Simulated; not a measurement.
CH7AsBNSi, SMILES B1CN[AsH][SiH2]1, a ladder of methods at one geometry

Program: the program's Python interface.

Contents of `ch7asbnsi.xyz`:
```text
12

B     0.13100    0.89920    0.82540
C     0.51560   -0.57800    0.98960
N    -0.42460   -1.45970    0.24290
As   -0.47840   -0.90110   -1.57940
Si   -0.66780    1.27420   -0.92480
H    -0.27190    1.58910    1.74710
H     0.51900   -0.83200    2.07350
H     1.59940   -0.68280    0.61580
H     0.02680   -2.40420    0.29820
H     0.99930   -0.85200   -1.76210
H    -2.07370    1.73600   -0.77540
H     0.20230    2.15600   -1.71680
```

`run_methods.py`:
```python
from pathlib import Path

import dft as az
import numpy as np


def main() -> None:
    system = az.Crystal.molecule_from_extxyz("ch7asbnsi.xyz")

    calculation = system.calculation().basis(gaussian="def2-SVP")

    print("functional    E (Ha)        dipole (D)   HOMO (eV)  LUMO (eV)")
    for name in ["lda", "r2scan", "pbe", "b3lyp", "hse06"]:
        rep = calculation.functional(name).forces().orbitals().run(threads=1, runs_dir="runs").report
        lines = Path(rep["orbitals_path"]).read_text().splitlines()
        field_of = lambda key: [line.split("=")[1].strip() for line in lines if line.startswith(key)]
        orbitals = [(27.211386 * float(e), s, float(n)) for e, s, n in zip(field_of("Ene="), field_of("Spin="), field_of("Occup="))]
        homo = max(e for e, _, n in orbitals if n > 0.5)
        lumo = min(e for e, _, n in orbitals if n < 0.5)
        dipole = 4.803205 * np.linalg.norm(rep["charge_distribution"]["dipole_moment_e_ang"])
        print(f"{name:10s} {rep['free_energy_ev'] / 27.211386246:14.6f} {dipole:9.3f} {homo:11.3f} {lumo:10.3f}")


if __name__ == "__main__":
    main()
```

```console
$ python run_methods.py
functional    E (Ha)        dipole (D)   HOMO (eV)  LUMO (eV)
lda          -2641.190328     1.897      -5.600     -3.479
r2scan       -2646.664047     1.976      -5.812     -2.985
pbe          -2646.113278     1.825      -5.528     -3.243
b3lyp        -2646.831711     1.820      -6.415     -2.429
hse06        -2646.216605     1.974      -6.258     -2.677
```

Total energies depend on the basis set; only differences at equal settings carry meaning. The geometry is a force-field or estimated start, not a minimum of this method, and the basis set is short of its limit. A lower total doesn't mark the better method: functionals have no common bound, and MP2 and coupled cluster aren't variational. b3lyp holds the VWN-RPA fit, as in Gaussian; the form of ORCA and Turbomole is b3lyp5. Levels such as HOMO and LUMO are orbital energies: with these approximate functionals they aren't the ionisation energy and electron affinity, and their gap isn't the fundamental gap. hse06 follows the composition of plane-wave codes, whose totals differ by tens of mHa, up to about 0.1 Ha, from the form usual in Gaussian-basis programs (wpbeh). Wall time of the script: 30 s on 1 thread of Arm Neoverse V2, on a shared host, peak memory 0.42 GiB.
